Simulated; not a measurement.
# BrClGe with the probe CO: a probe moved round a molecule

A grid of calculations on BrClGe (SMILES [Cl][Ge][Br]) with the probe CO, to see where the energy is lowest and how it rises around there.

Program: an electronic-structure code. Level of theory: RKS PBE-D4/def2-SVPD. These are calculated values, not measurements.

### Step 1. The system as given

SMILES `[Cl][Ge][Br]`, 3 atoms, charge 0, spin multiplicity 1.

Atoms are counted from 1 here; the program's logs count them from 0.

Bond lengths: Cl1–Ge2 2.230 Å, Ge2–Br3 2.376 Å. Angles: Cl1–Ge2–Br3 101.2°.

Coordinates:

```xyz
3
BrClGe
Cl    0.4235    1.6942    0.4071
Ge   -0.8598    0.0889   -0.4576
Br    0.4254   -1.8478    0.0372
```

### Step 2. The minimum at this level

input.yaml reads:

```yaml
crystal:
  periodic: [false, false, false]
  atoms:
    - { symbol: Cl, position_ang: [0.423517, 1.694208, 0.40714] }
    - { symbol: Ge, position_ang: [-0.859798, 0.088869, -0.457578] }
    - { symbol: Br, position_ang: [0.425381, -1.847777, 0.037239] }
basis:
  gaussian: { orbitals: def2-SVPD }
hamiltonian:
  xc: pbe
  dispersion: d4
output:
  forces: true
relax:
  f_tol: 0.003
  max_steps: 120
```

On the command line:

```console
dft run input.yaml --threads 1 --pin off --max-ram 2560MiB --backend cpu --events-out ev --progress --plain --runs-dir out
```

The log of the run, shortened:

```text
Warning: RAYON_NUM_THREADS=1 ignored (pool sized by the plan → 1); use --threads N
[...]
Functional definition: PBE
[...]
1124 factors; their error is unknown
[...]
mean field -139046.34194617 eV, -5109.8588175261 hartree, gradient 4.6e-5 eV, S^2 0.000000; 0 other end points of the search recorded, 0 dependent functions left out
[...]
reference -139046.34198900 eV, -5109.8588191000 hartree; 42, 42 occupied and 64, 64 virtual orbitals, 1124 factors
relax step   1: F+E_penalty+E_count = -139046.44590516 eV  Δ(F+E_penalty+E_count) = +0.000e0 eV  max|allowed force component| = 2.807e-2 eV/Å  Δτ_max = 0.0000 Å  (28 SCF iters, accepted)
[...]
relax step   2: F+E_penalty+E_count = -139046.44601041 eV  Δ(F+E_penalty+E_count) = -1.053e-4 eV  max|allowed force component| = 8.589e-3 eV/Å  Δτ_max = 0.0075 Å  (30 SCF iters, accepted)
[...]
relax step   3: F+E_penalty+E_count = -139046.44602620 eV  Δ(F+E_penalty+E_count) = -1.579e-5 eV  max|allowed force component| = 2.160e-3 eV/Å  Δτ_max = 0.0021 Å  (21 SCF iters, accepted)
1124 factors; their error is unknown
[...]
mean field -139046.34192111 eV, -5109.8588166051 hartree, gradient 6.4e-5 eV, S^2 0.000000; 1 other end points of the search recorded, 0 dependent functions left out
[...]
reference -139046.34196392 eV, -5109.8588181783 hartree; 42, 42 occupied and 64, 64 virtual orbitals, 1124 factors
Total energy: -139046.44606901 eV, -5109.8626439699 hartree
Atom 0 at     0.425534     1.689869     0.407780 Å, force     0.000801     0.001271     0.000568 eV/Å
Atom 1 at    -0.862871     0.087935    -0.459344 Å, force    -0.000024    -0.002160    -0.000239 eV/Å
Atom 2 at     0.426437    -1.842504     0.038365 Å, force    -0.000777     0.000888    -0.000329 eV/Å
Dipole moment:    -0.364943    -0.009321    -0.199075 e Å
```

It took 19 s on 1 thread of Arm Neoverse N1, shared host; peak memory 0.15 GiB.

The steps of the relaxation:

```csv
step,energy from step 1 (eV),largest force component (eV/Å)
1,0.0000,0.0281
2,-0.0001,0.0086
3,-0.0001,0.0022
```

Close pairs (by a distance rule), those that changed most:

```csv
bond,before (Å),after (Å),change (Å)
Ge2–Br3,2.376,2.374,-0.002
Cl1–Ge2,2.230,2.231,+0.001
```

### Step 3. Reference run: CO, relaxed

input.yaml reads:

```yaml
crystal:
  periodic: [false, false, false]
  atoms:
    - { symbol: C, position_ang: [0.0, 0.0, 0.189082] }
    - { symbol: O, position_ang: [0.0, 0.0, 1.330918] }
basis:
  gaussian: { orbitals: def2-SVPD }
hamiltonian:
  xc: pbe
  dispersion: d4
output:
  forces: true
relax:
  f_tol: 0.003
  max_steps: 120
```

On the command line:

```console
dft run input.yaml --threads 1 --pin off --max-ram 2560MiB --backend cpu --events-out ev --progress --plain --runs-dir out
```

The log of the run, shortened:

```text
Warning: RAYON_NUM_THREADS=1 ignored (pool sized by the plan → 1); use --threads N
[...]
[... 1 set-up line as earlier in the session ...]
[...]
354 factors; their error is unknown
[...]
mean field -3077.79621958 eV, -113.1069248644 hartree, gradient 8.8e-6 eV, S^2 0.000000; 0 other end points of the search recorded, 0 dependent functions left out
[...]
reference -3077.79625195 eV, -113.1069260538 hartree; 7, 7 occupied and 36, 36 virtual orbitals, 354 factors
relax step   1: F+E_penalty+E_count = -3077.80683376 eV  Δ(F+E_penalty+E_count) = +0.000e0 eV  max|allowed force component| = 1.066e-2 eV/Å  Δτ_max = 0.0000 Å  (23 SCF iters, accepted)
[...]
relax step   2: F+E_penalty+E_count = -3077.80683425 eV  Δ(F+E_penalty+E_count) = -4.874e-7 eV  max|allowed force component| = 2.343e-4 eV/Å  Δτ_max = 0.0000 Å  (17 SCF iters, accepted)
354 factors; their error is unknown
[...]
mean field -3077.79622008 eV, -113.1069248826 hartree, gradient 1.9e-5 eV, S^2 0.000000; 1 other end points of the search recorded, 0 dependent functions left out
[...]
reference -3077.79625244 eV, -113.1069260720 hartree; 7, 7 occupied and 36, 36 virtual orbitals, 354 factors
Total energy: -3077.80686661 eV, -113.1073161356 hartree
Atom 0 at     0.000000    -0.000000     0.189037 Å, force    -0.000000     0.000000    -0.000235 eV/Å
Atom 1 at    -0.000000     0.000000     1.330963 Å, force     0.000000    -0.000000     0.000235 eV/Å
Dipole moment:    -0.000000    -0.000000     0.042569 e Å
```

It took 1.5 s on 1 thread of Arm Neoverse N1, shared host; peak memory 0.082 GiB.

Relaxation path:

```csv
step,energy from step 1 (eV),largest force component (eV/Å)
1,0.0000,0.0107
2,0.0000,0.0002
```

The bond:

```csv
bond,before (Å),after (Å),change (Å)
C1–O2,1.142,1.142,+0.000
```

### Step 4. Setting up the map

The probe is moved over a plane parallel to the molecule's main plane, 2.70 Å above it (x and y are the axes of that plane, centred on the molecule).

First coordinate, x of the probe's C atom: 11 values from −3.25 Å. Second coordinate, y of the probe's C atom: 9 values from −2.60 Å.

Nothing else is relaxed (molecule and probe rigid, the probe upright with C nearest the plane). Energies count from molecule and probe far apart, each relaxed in its own basis (no counterpoise correction). Points are written as (first, second).

The probe CO moves over a plane: parallel to the molecule's main plane, 2.70 Å above it. The molecule is turned into the frame of its main axes, as the inputs below show.

Below, 3 of the grid's runs; all are launched alike.

### Step 5. The run at (2.60 Å, 1.30 Å)

input.yaml reads:

```yaml
crystal:
  periodic: [false, false, false]
  atoms:
    - { symbol: Cl, position_ang: [1.735568, 0.520471, 0.0] }
    - { symbol: Ge, position_ang: [0.07989, -0.975127, 0.0] }
    - { symbol: Br, position_ang: [-1.815459, 0.454656, 0.0] }
    - { symbol: C, position_ang: [2.6, 1.3, 2.7] }
    - { symbol: O, position_ang: [2.6, 1.3, 3.841925] }
basis:
  gaussian: { orbitals: def2-SVPD }
hamiltonian:
  xc: pbe
  dispersion: d4
output:
  forces: true
```

On the command line:

```console
dft run input.yaml --threads 1 --pin off --max-ram 2560MiB --backend cpu --events-out ev --progress --plain --runs-dir out
```

The log of the run, shortened:

```text
Warning: RAYON_NUM_THREADS=1 ignored (pool sized by the plan → 1); use --threads N
[...]
[... 1 set-up line as earlier in the session ...]
[...]
1478 factors; their error is unknown
[...]
mean field -142123.99832644 eV, -5222.9606033907 hartree, gradient 6.1e-5 eV, S^2 0.000000; 0 other end points of the search recorded, 0 dependent functions left out
[...]
reference -142123.99838208 eV, -5222.9606054352 hartree; 49, 49 occupied and 100, 100 virtual orbitals, 1478 factors
Total energy: -142124.15210350 eV, -5222.9662545934 hartree
Atom 0 at     1.735568     0.520471     0.000000 Å, force    -0.230407    -0.206488    -0.353118 eV/Å
Atom 1 at     0.079890    -0.975127     0.000000 Å, force     0.067599     0.019115    -0.047024 eV/Å
Atom 2 at    -1.815459     0.454656     0.000000 Å, force    -0.018392     0.020148     0.005156 eV/Å
Atom 3 at     2.600000     1.300000     2.700000 Å, force     0.258487     0.231691     0.235835 eV/Å
Atom 4 at     2.600000     1.300000     3.841925 Å, force    -0.077287    -0.064466     0.159151 eV/Å
Dipole moment:     0.018760    -0.389368     0.032005 e Å
```

Run time: 9.3 s. Hardware: 1 thread of Arm Neoverse N1, shared host; peak memory 0.21 GiB.

That is 9.7 kJ/mol from the zero.

### Step 6. Grid point (0.00 Å, −0.65 Å)

Edit input.yaml of step 5 so:

```diff
@@ -6,4 +6,4 @@
     - { symbol: Br, position_ang: [-1.815459, 0.454656, 0.0] }
-    - { symbol: C, position_ang: [2.6, 1.3, 2.7] }
-    - { symbol: O, position_ang: [2.6, 1.3, 3.841925] }
+    - { symbol: C, position_ang: [0.0, -0.65, 2.7] }
+    - { symbol: O, position_ang: [0.0, -0.65, 3.841925] }
 basis:
```

On the command line:

```console
dft run input.yaml --threads 1 --pin off --max-ram 2560MiB --backend cpu --events-out ev --progress --plain --runs-dir out
```

The log of the run, shortened:

```text
Warning: RAYON_NUM_THREADS=1 ignored (pool sized by the plan → 1); use --threads N
[...]
[... 1 set-up line as earlier in the session ...]
[...]
1478 factors; their error is unknown
[...]
mean field -142124.28458610 eV, -5222.9711232392 hartree, gradient 7.1e-5 eV, S^2 0.000000; 0 other end points of the search recorded, 0 dependent functions left out
[...]
reference -142124.28463975 eV, -5222.9711252106 hartree; 49, 49 occupied and 100, 100 virtual orbitals, 1478 factors
Total energy: -142124.47427144 eV, -5222.9780940466 hartree
Atom 0 at     1.735568     0.520471     0.000000 Å, force     0.180839     0.153850    -0.040968 eV/Å
Atom 1 at     0.079890    -0.975127     0.000000 Å, force     0.016149    -0.214120     0.214410 eV/Å
Atom 2 at    -1.815459     0.454656     0.000000 Å, force    -0.249560     0.175808    -0.084762 eV/Å
Atom 3 at     0.000000    -0.650000     2.700000 Å, force     0.089382    -0.203685     0.229278 eV/Å
Atom 4 at     0.000000    -0.650000     3.841925 Å, force    -0.036810     0.088147    -0.317958 eV/Å
Dipole moment:    -0.005756    -0.452762     0.282762 e Å
```

It took 10 s on 1 thread of Arm Neoverse N1, shared host; peak memory 0.21 GiB.

That is −21.4 kJ/mol from the zero.

### Step 7. Grid point (3.25 Å, 1.95 Å)

Edit input.yaml of step 6 so:

```diff
@@ -6,4 +6,4 @@
     - { symbol: Br, position_ang: [-1.815459, 0.454656, 0.0] }
-    - { symbol: C, position_ang: [0.0, -0.65, 2.7] }
-    - { symbol: O, position_ang: [0.0, -0.65, 3.841925] }
+    - { symbol: C, position_ang: [3.25, 1.95, 2.7] }
+    - { symbol: O, position_ang: [3.25, 1.95, 3.841925] }
 basis:
```

On the command line:

```console
dft run input.yaml --threads 1 --pin off --max-ram 2560MiB --backend cpu --events-out ev --progress --plain --runs-dir out
```

The log of the run, shortened:

```text
Warning: RAYON_NUM_THREADS=1 ignored (pool sized by the plan → 1); use --threads N
[...]
[... 1 set-up line as earlier in the session ...]
[...]
1478 factors; their error is unknown
[...]
mean field -142124.13595495 eV, -5222.9656611450 hartree, gradient 4.4e-5 eV, S^2 0.000000; 0 other end points of the search recorded, 0 dependent functions left out
[...]
reference -142124.13601279 eV, -5222.9656632707 hartree; 49, 49 occupied and 100, 100 virtual orbitals, 1478 factors
Total energy: -142124.27546110 eV, -5222.9707879014 hartree
Atom 0 at     1.735568     0.520471     0.000000 Å, force    -0.052421    -0.045487    -0.014020 eV/Å
Atom 1 at     0.079890    -0.975127     0.000000 Å, force     0.027932     0.007375    -0.013024 eV/Å
Atom 2 at    -1.815459     0.454656     0.000000 Å, force    -0.007535     0.008096     0.001470 eV/Å
Atom 3 at     3.250000     1.950000     2.700000 Å, force     0.059512     0.051998    -0.042194 eV/Å
Atom 4 at     3.250000     1.950000     3.841925 Å, force    -0.027488    -0.021982     0.067768 eV/Å
Dipole moment:    -0.005688    -0.403683     0.028129 e Å
```

Run time: 9.4 s. Hardware: 1 thread of Arm Neoverse N1, shared host; peak memory 0.2 GiB.

That is −2.2 kJ/mol from the zero.

### Step 8. Energy over the grid

99 points were computed. Energies in kJ/mol, from molecule and probe far apart, each relaxed in its own basis (no counterpoise correction):

```csv
"y of the probe's C atom (Å) ↓, x of the probe's C atom (Å) →",−3.25,−2.60,−1.95,−1.30,−0.65,0.00,0.65,1.30,1.95,2.60,3.25
2.60,−3.2,−2.5,−1.4,−1.6,−2.9,−3.6,−2.9,−1.7,−1.6,−2.5,−3.0
1.95,−2.2,2.2,6.8,6.2,0.9,−2.2,0.3,4.7,4.9,1.1,−2.2
1.30,1.9,14.0,26.6,25.1,10.9,2.1,8.2,19.7,20.1,9.7,0.7
0.65,7.0,27.5,48.8,46.4,20.5,4.0,14.1,34.5,35.8,18.8,4.1
0.00,7.9,28.5,49.3,43.8,12.5,−7.2,3.5,27.6,32.7,17.8,4.1
−0.65,3.5,15.1,25.0,16.7,−7.2,−21.4,−14.0,4.1,12.3,7.2,0.6
−1.30,−1.2,1.6,2.6,−3.9,−14.6,−19.6,−16.8,−9.3,−3.3,−2.1,−2.7
−1.95,−3.3,−4.2,−6.1,−9.4,−11.6,−11.2,−11.1,−10.3,−7.9,−5.5,−3.8
−2.60,−3.2,−4.8,−6.7,−8.4,−8.5,−7.7,−7.9,−8.2,−7.1,−5.2,−3.4
```

The dipole moment (D) at each point:

| y of the probe's C atom (Å) ↓, x of the probe's C atom (Å) → | −3.25 | −2.60 | −1.95 | −1.30 | −0.65 | 0.00 | 0.65 | 1.30 | 1.95 | 2.60 | 3.25 |
| --- | --- | --- | --- | --- | --- | --- | --- | --- | --- | --- | --- |
| 2.60 | 1.95 | 1.93 | 1.91 | 1.91 | 1.92 | 1.93 | 1.93 | 1.93 | 1.93 | 1.95 | 1.97 |
| 1.95 | 1.93 | 1.88 | 1.85 | 1.85 | 1.87 | 1.87 | 1.88 | 1.87 | 1.88 | 1.91 | 1.94 |
| 1.30 | 1.92 | 1.87 | 1.82 | 1.81 | 1.82 | 1.82 | 1.83 | 1.83 | 1.84 | 1.88 | 1.93 |
| 0.65 | 1.95 | 1.92 | 1.89 | 1.87 | 1.86 | 1.85 | 1.85 | 1.85 | 1.86 | 1.89 | 1.93 |
| 0.00 | 1.99 | 1.99 | 2.01 | 2.04 | 2.09 | 2.11 | 2.07 | 1.99 | 1.94 | 1.93 | 1.94 |
| −0.65 | 2.00 | 2.02 | 2.07 | 2.21 | 2.43 | 2.56 | 2.47 | 2.22 | 2.03 | 1.97 | 1.96 |
| −1.30 | 2.01 | 2.04 | 2.13 | 2.37 | 2.72 | 2.97 | 2.83 | 2.46 | 2.15 | 2.02 | 1.98 |
| −1.95 | 2.02 | 2.06 | 2.18 | 2.42 | 2.77 | 3.01 | 2.88 | 2.52 | 2.22 | 2.07 | 2.01 |
| −2.60 | 2.03 | 2.08 | 2.17 | 2.35 | 2.56 | 2.70 | 2.62 | 2.40 | 2.20 | 2.09 | 2.03 |

On the same grid, largest force on an atom (eV/Å):

| y of the probe's C atom (Å) ↓, x of the probe's C atom (Å) → | −3.25 | −2.60 | −1.95 | −1.30 | −0.65 | 0.00 | 0.65 | 1.30 | 1.95 | 2.60 | 3.25 |
| --- | --- | --- | --- | --- | --- | --- | --- | --- | --- | --- | --- |
| 2.60 | 0.05 | 0.08 | 0.11 | 0.11 | 0.09 | 0.09 | 0.09 | 0.10 | 0.10 | 0.08 | 0.06 |
| 1.95 | 0.10 | 0.24 | 0.39 | 0.37 | 0.21 | 0.12 | 0.19 | 0.32 | 0.32 | 0.19 | 0.09 |
| 1.30 | 0.25 | 0.62 | 0.97 | 0.93 | 0.54 | 0.17 | 0.47 | 0.78 | 0.78 | 0.47 | 0.18 |
| 0.65 | 0.40 | 0.99 | 1.53 | 1.50 | 0.93 | 0.38 | 0.77 | 1.25 | 1.22 | 0.73 | 0.27 |
| 0.00 | 0.40 | 0.98 | 1.55 | 1.56 | 1.12 | 0.56 | 0.91 | 1.25 | 1.17 | 0.69 | 0.26 |
| −0.65 | 0.25 | 0.62 | 0.99 | 1.10 | 0.79 | 0.33 | 0.59 | 0.85 | 0.72 | 0.41 | 0.16 |
| −1.30 | 0.11 | 0.27 | 0.45 | 0.49 | 0.40 | 0.54 | 0.44 | 0.39 | 0.32 | 0.18 | 0.07 |
| −1.95 | 0.05 | 0.09 | 0.15 | 0.20 | 0.39 | 0.58 | 0.48 | 0.24 | 0.13 | 0.08 | 0.04 |
| −2.60 | 0.03 | 0.05 | 0.08 | 0.13 | 0.24 | 0.32 | 0.28 | 0.16 | 0.09 | 0.06 | 0.04 |

### Step 9. Outcome

| quantity | value |
| --- | --- |
| lowest point | (0.00 Å, −0.65 Å), −21.4 kJ/mol |
| highest computed point | (−1.95 Å, 0.00 Å), 70.7 kJ/mol above the lowest |
| dipole moment (D) | 1.81 at (−1.30 Å, 1.30 Å) to 3.01 at (0.00 Å, −1.95 Å); 2.56 at the lowest point |
| largest force on an atom (eV/Å) | 0.03 at (−3.25 Å, −2.60 Å) to 1.56 at (−1.30 Å, 0.00 Å); 0.33 at the lowest point |
| time for the whole task | 19 min on 1 thread, shared host |

The lowest computed point is at (0.00 Å, −0.65 Å), −21.4 kJ/mol from molecule and probe far apart, each relaxed in its own basis (no counterpoise correction). The grid is coarse, so the lowest point of the scanned range may lie between grid points; coordinates that were held can hide deeper minima. The grid shows no other well, apart from its symmetry copies. The highest computed point, (−1.95 Å, 0.00 Å), lies 70.7 kJ/mol above the lowest. Near the minimum the well is nearly round, with a curvature of about 0.45 eV/Å². No counterpoise correction was made, so wells between separate parts tend to come out somewhat too deep.
